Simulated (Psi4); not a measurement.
# FNO-MP4/def2-SV(P) (core potential, occ tolerance 1e-06) run of SnTe (SMILES [Sn][Te]), part 2 of 2

Psi4 1.11. The steps go on from the part before.

## Step 3: The distorted shape

snte.xyz

```xyz
2
SnTe
Sn     0.000000     0.000000    -0.507330
Te     0.000000     0.000000     2.536770
```

calc.py

```python
import psi4

psi4.set_memory(1600000000)
psi4.set_num_threads(1)
psi4.set_output_file('output.dat', False)

with open('snte.xyz') as f:
    atoms = ''.join(f.readlines()[2:])
m = psi4.geometry('0 1\n' + atoms + 'no_reorient\nno_com')

psi4.set_options({
    'reference': 'rhf',
    'scf_type': 'pk',
    'num_frozen_docc': 8,
    'occ_tolerance': 1e-06,
})

energy_value, wavefunction = psi4.energy('fno-mp4/def2-SV(P)', molecule=m, return_wfn=True)
print(f'total energy {energy_value:.8f} hartree = {energy_value * 27.211386:.5f} eV')
```

Started as:

```sh
python calc.py
```

output.dat:

```text
Psi4 1.11 release

   => Loading Basis Set <=

    Name: DEF2-SV(P)
    Role: ORBITAL
    Keyword: BASIS

    !!!  WARNING: ECP capability is in beta. Please check occupations closely.  !!!

         ---------------------------------------------------------
                                   SCF
                              RHF Reference
                        1 Threads,   1525 MiB Core
         ---------------------------------------------------------

  ==> Geometry <==

    Molecular point group: c2v
    Full point group: C_inf_v

    Geometry (in Angstrom), charge = 0, multiplicity = 1:

       Center              X                  Y                   Z               Mass
    ------------   -----------------  -----------------  -----------------  -----------------
         SN           0.000000000000     0.000000000000    -0.507330000000   119.902201630000
         TE           0.000000000000     0.000000000000     2.536770000000   129.906222748000

  Running in c2v symmetry.

  Rotational constants: A = ************  B =      0.01945  C =      0.01945 [cm^-1]
  Rotational constants: A = ************  B =    583.01728  C =    583.01728 [MHz]
  Nuclear repulsion =   91.785935821346200

  Charge       = 0
  Multiplicity = 1
  Electrons    = 46
  Nalpha       = 23
  Nbeta        = 23

  ==> Algorithm <==

  SCF Algorithm Type is PK.
  DIIS enabled.
  MOM disabled.
  Fractional occupation disabled.
  Guess Type is SAD.
  Energy threshold   = 1.00e-08
  Density threshold  = 1.00e-08
  Integral threshold = 1.00e-12

  ==> Primary Basis <==

  Basis Set: DEF2-SV(P)
    Blend: DEF2-SV(P)
    Number of shells: 20
    Number of basis functions: 52
    Number of Cartesian functions: 56
    Spherical Harmonics?: true
    Max angular momentum: 2

  Core potential: DEF2-SV(P)
    Number of shells: 8
    Number of ECP primitives: 36
    Number of ECP core electrons: 56
    Max angular momentum: 3

  ==> Integral Setup <==

  Using in-core PK algorithm.
   Calculation information:
      Number of atoms:                   2
      Number of AO shells:              20
      Number of primitives:             46
      Number of atomic orbitals:        56
      Number of basis functions:        52

      Integral cutoff                 1.00e-12
      Number of threads:                 1

  Performing in-core PK
  Using 1900262 doubles for integral storage.
  We computed 21315 shell quartets total.
  Whereas there are 22155 unique shell quartets.

  ==> DiskJK: Disk-Based J/K Matrices <==

    J tasked:                  Yes
    K tasked:                  Yes
    wK tasked:                  No
    Memory [MiB]:             1144
    Schwarz Cutoff:          1E-12

  Minimum eigenvalue in the overlap matrix is 2.9434630796E-02.
  Reciprocal condition number of the overlap matrix is 9.0612560517E-03.
    Using symmetric orthogonalization.

  ==> Pre-Iterations <==

  SCF Guess: Superposition of Atomic Densities via on-the-fly atomic UHF (no occupation information).

   -------------------------
    Irrep   Nso     Nmo
   -------------------------
     A1        24      24
     A2         4       4
     B1        12      12
     B2        12      12
   -------------------------
    Total      52      52
   -------------------------

  ==> Iterations <==

                        Total Energy        Delta E     RMS |[F,P]|

   @RHF iter SAD:  -475.99355881059745   -4.75994e+02   0.00000e+00
   @RHF iter   1:  -480.05009141033673   -4.05653e+00   1.81486e-02 DIIS/ADIIS
   @RHF iter   2:  -478.97031572844423    1.07978e+00   3.67065e-02 DIIS/ADIIS
   @RHF iter   3:  -480.33748489432594   -1.36717e+00   3.03092e-03 DIIS/ADIIS
   @RHF iter   4:  -480.34331609082057   -5.83120e-03   1.06286e-03 DIIS/ADIIS
   @RHF iter   5:  -480.34497355777529   -1.65747e-03   3.39691e-04 DIIS/ADIIS
   @RHF iter   6:  -480.34537231285196   -3.98755e-04   2.01300e-04 DIIS/ADIIS
   @RHF iter   7:  -480.34555771135285   -1.85399e-04   1.48442e-04 DIIS/ADIIS
   @RHF iter   8:  -480.34568967282320   -1.31961e-04   3.85334e-05 DIIS
   @RHF iter   9:  -480.34570042431267   -1.07515e-05   6.00676e-06 DIIS
   @RHF iter  10:  -480.34570054583133   -1.21519e-07   1.24260e-06 DIIS
   @RHF iter  11:  -480.34570054928759   -3.45625e-09   2.76104e-07 DIIS
   @RHF iter  12:  -480.34570054964865   -3.61069e-10   1.62714e-07 DIIS
   @RHF iter  13:  -480.34570055002376   -3.75110e-10   9.27387e-08 DIIS
   @RHF iter  14:  -480.34570055019037   -1.66608e-10   1.72956e-08 DIIS
   @RHF iter  15:  -480.34570055019304   -2.67164e-12   1.71748e-09 DIIS
  Energy and wave function converged.

  ==> Post-Iterations <==

    Orbital Energies [Eh]
    ---------------------

    Doubly Occupied:

       1A1    -7.070671     2A1    -5.931876     3A1    -5.041129
       1B2    -5.034521     1B1    -5.034521     2B1    -4.120896
       2B2    -4.120896     4A1    -4.111176     5A1    -1.895987
       3B2    -1.893368     3B1    -1.893368     1A2    -1.886393
       6A1    -1.886393     7A1    -1.388005     2A2    -1.388005
       4B1    -1.377347     4B2    -1.377347     8A1    -1.374298
       9A1    -0.717436    10A1    -0.554911    11A1    -0.306794
       5B1    -0.271171     5B2    -0.271171

    Virtual:

       6B2    -0.035469     6B1    -0.035469    12A1     0.046061
      13A1     0.245850    14A1     0.311957     7B1     0.343265
       7B2     0.343265     8B1     0.420662     8B2     0.420662
      15A1     0.431937     3A2     0.453898    16A1     0.453898
      17A1     0.522540     9B2     0.551939     9B1     0.551939
       4A2     0.583025    18A1     0.583025    19A1     0.632169
      10B1     0.679812    10B2     0.679812    20A1     0.917582
      11B1    14.856017    11B2    14.856017    21A1    14.996497
      12B2    19.221551    12B1    19.221551    22A1    19.339308
      23A1    52.040486    24A1    53.103065

    Final Occupation by Irrep:
             A1    A2    B1    B2
    DOCC [    11,    2,    5,    5 ]
    NA   [    11,    2,    5,    5 ]
    NB   [    11,    2,    5,    5 ]

  @RHF Final Energy:  -480.34570055019304

   => Energetics <=

    Nuclear Repulsion Energy =             91.7859358213462002
    One-Electron Energy =               -1026.3679149640900050
    Two-Electron Energy =                 454.2362785925507183
    Total Energy =                       -480.3457005501930439

Computation Completed

Properties will be evaluated at   0.000000,   0.000000,   0.000000 [a0]

Properties computed using the SCF density matrix

 Multipole Moments:

 ------------------------------------------------------------------------------------
     Multipole            Electronic (a.u.)      Nuclear  (a.u.)        Total (a.u.)
 ------------------------------------------------------------------------------------

 L = 1.  Multiply by 2.5417464519 to convert [e a0] to [Debye]
 Dipole X            :          0.0000000            0.0000000            0.0000000
 Dipole Y            :          0.0000000            0.0000000            0.0000000
 Dipole Z            :        -96.2880209           93.9594884           -2.3285325
 Magnitude           :                                                    2.3285325

 ------------------------------------------------------------------------------------

	total time  =          1 seconds =       0.02 minutes
 MINTS: Wrapper to libmints.

   Calculation information:
      Number of threads:                 1
      Number of atoms:                   2
      Number of AO shells:              20
      Number of SO shells:              20
      Number of primitives:             46
      Number of atomic orbitals:        56
      Number of basis functions:        52

      Number of irreps:                  4
      Integral cutoff                 1.00e-12
      Number of functions per irrep: [  24    4   12   12 ]

 OEINTS: Overlap, kinetic, potential, dipole, and quadrupole integrals
         stored in file 35.

      Computing two-electron integrals...done
      Computed 203023 non-zero two-electron integrals.
        Stored in file 33.

        *******************************************************
        *                                                     *
        *               Frozen Natural Orbitals               *
        *                                                     *
        *******************************************************

        ==> Transform (OV|OV) integrals <==

	Presorting SO-basis two-electron integrals.
	Sorting File: SO Ints (nn|nn) nbuckets = 1
	Constructing frozen core operators
	Starting first half-transformation.
	Sorting half-transformed integrals.
	First half integral transformation complete.
	Starting second half-transformation.
	Two-electron integral transformation complete.

        ==> Build MP2 amplitudes, OPDM, and NOs <==

        OS MP2 correlation energy:            -0.152481587043
        SS MP2 correlation energy:            -0.062521774993
        MP2 correlation energy:               -0.215003362036
      * MP2 total energy:                   -480.560703912229

        Cutoff for significant NO occupancy: 1.000e-06

        No. virtuals per irrep (original):  [  13   2   7   7 ]
        No. virtuals per irrep (truncated): [  12   2   7   7 ]

        Retaining 28 of 29 virtual orbitals.

	total time  =          0 seconds =       0.00 minutes

        ==> Transform all two-electron integrals <==

	Presorting SO-basis two-electron integrals.
	Sorting File: SO Ints (nn|nn) nbuckets = 1
	Constructing frozen core operators
	Starting first half-transformation.
	Sorting half-transformed integrals.
	First half integral transformation complete.
	Starting second half-transformation.
	Two-electron integral transformation complete.

	total time  =          0 seconds =       0.00 minutes

        **********************************************************
        *                                                        *
        *                   CCSD Integral Sort                   *
        *                                                        *
        **********************************************************

        CC integral sort will use                      7.55 mb

        Number of (ab|cd) temporary files:                2
        Number of (ab|ci) temporary files:                3
        Starting temporary file number:                 270

        Initial sort........done.

        Sort (IJ|KL)........done.
        Sort (IJ|KA) 1/2....done.
        Sort (IJ|KA) 2/2....done.
        Sort (IA|JB)........done.
        Sort (IJ|AB)........done.
        Sort (IA|BC) 1/3....done.
        Sort (IA|BC) 2/3....done.
        Sort (IA|BC) 3/3....done.
        Sort (AB|CD) 1/2....done.
        Sort (AB|CD) 2/2....done.

	total time  =          0 seconds =       0.00 minutes

        *****************************************************
        *                                                   *
        *                        MP4                        *
        *                                                   *
        *****************************************************

  ==> Input parameters <==

        Freeze core orbitals?                 yes
        Use frozen natural orbitals?          yes
        r_convergence:                  1.000e-07
        e_convergence:                  1.000e-06
        Number of DIIS vectors:                 8
        Number of frozen core orbitals:         8
        Number of active occupied orbitals:    15
        Number of active virtual orbitals:     28
        Number of frozen virtual orbitals:      1

  ==> Memory <==

        available memory =                           1525.88 mb
        minimum memory requirements for QCISD =         4.06 mb
        (T) algorithm:                                  3.54 mb (low-memory)
        memory requirements for QCISD(T) =              3.54 mb

  ==> Define tiling <==

        v(ab,cd) diagrams will be evaluated in   1 blocks.
        v(ab,ci) diagrams will be evaluated in   1 blocks over ov2.
        v(ab,ci) diagrams will be evaluated in   1 blocks over ov.

  Allocate cpu memory (     6.57 mb).....done.
  Initialize cpu memory..................done.

  ==> MP4(SDQ) <==

        1st-order doubles amplitudes...............done.
        MP2 energy.................................done.
        MP3 energy.................................done.
        2nd-order singles and doubles amplitudes...done.
        MP4(SD)....................................done.
        MP4(Q).....................................done.

        OS MP2 FNO correction:               -0.000026611757
        SS MP2 FNO correction:               -0.000014339252
        MP2 FNO correction:                  -0.000040951009

        OS MP2 correlation energy:            -0.152481587043
        SS MP2 correlation energy:            -0.062521774993
        MP2 correlation energy:               -0.215003362036
      * MP2 total energy:                   -480.560703912229

        OS MP2.5 correlation energy:          -0.157160922704
        SS MP2.5 correlation energy:          -0.059070932780
        MP2.5 correlation energy:             -0.216231855483
      * MP2.5 total energy:                 -480.561932405676

        OS MP3 correlation energy:            -0.161840258364
        SS MP3 correlation energy:            -0.055620090566
        MP3 correlation energy:               -0.217460348931
      * MP3 total energy:                   -480.563160899124

        OS MP4(SDQ) correlation energy:       -0.175650486189
        SS MP4(SDQ) correlation energy:       -0.055083201328
        MP4(SDQ) correlation energy:          -0.235185332513
      * MP4(SDQ) total energy:              -480.580885882706

	total time  =          0 seconds =       0.00 minutes

        ==> Resort (ov|vv) integrals for low-memory (T) computation <==

        *******************************************************
        *                                                     *
        *                       MP4(T)                        *
        *                                                     *
        *******************************************************

        Using low-memory algorithm.

        num_threads:                      1
        available memory:        1525.88 mb
        memory requirements:        3.54 mb

        Number of abc combinations: 4060

        Computing (T) correction...

        % complete  total time
              10.0         0 s
              20.0         0 s
              30.0         0 s
              40.0         0 s
              50.0         0 s
              60.0         1 s
              70.0         1 s
              80.0         1 s
              90.0         1 s

        MP4(T) correlation energy:              -0.025012517889

        MP4(SDTQ) correlation energy:           -0.260197850401
      * MP4(SDTQ) total energy:               -480.605898400595

	total time  =          1 seconds =       0.02 minutes
```

The script printed:

```text
total energy -480.60589840 hartree = -13077.95262 eV
```

Wall time 2.3 s (1 thread of Intel Xeon 6975P-C (Granite Rapids), shared host); peak memory 0.2 GiB.

## Step 4: What came out

What follows sums up all 2 parts.

Level: FNO-MP4/def2-SV(P) (core potential, occ tolerance 1e-06), 8 core orbitals frozen.

```
                                                           quantity          value
                                          first shape: total energy  -480.63081 Eh
                   first shape: HOMO energy (Hartree–Fock orbitals)       -8.35 eV
                   first shape: LUMO energy (Hartree–Fock orbitals)       -0.10 eV
                 first shape: HOMO–LUMO gap (Hartree–Fock orbitals)        8.25 eV
           first shape: correlation energy (8 core orbitals frozen)     -232.2 mEh
                                      distorted shape: total energy  -480.60590 Eh
               distorted shape: HOMO energy (Hartree–Fock orbitals)       -7.38 eV
               distorted shape: LUMO energy (Hartree–Fock orbitals)       -0.97 eV
             distorted shape: HOMO–LUMO gap (Hartree–Fock orbitals)        6.41 eV
       distorted shape: correlation energy (8 core orbitals frozen)     -260.2 mEh
energy change with the Sn1–Te2 bond stretched from 2.537 to 3.044 Å       0.678 eV
```

With the Sn1–Te2 bond stretched from 2.537 to 3.044 Å the energy rises by 0.68 eV (15.6 kcal/mol). The first shape isn't relaxed at this level, so the change isn't measured from a minimum.
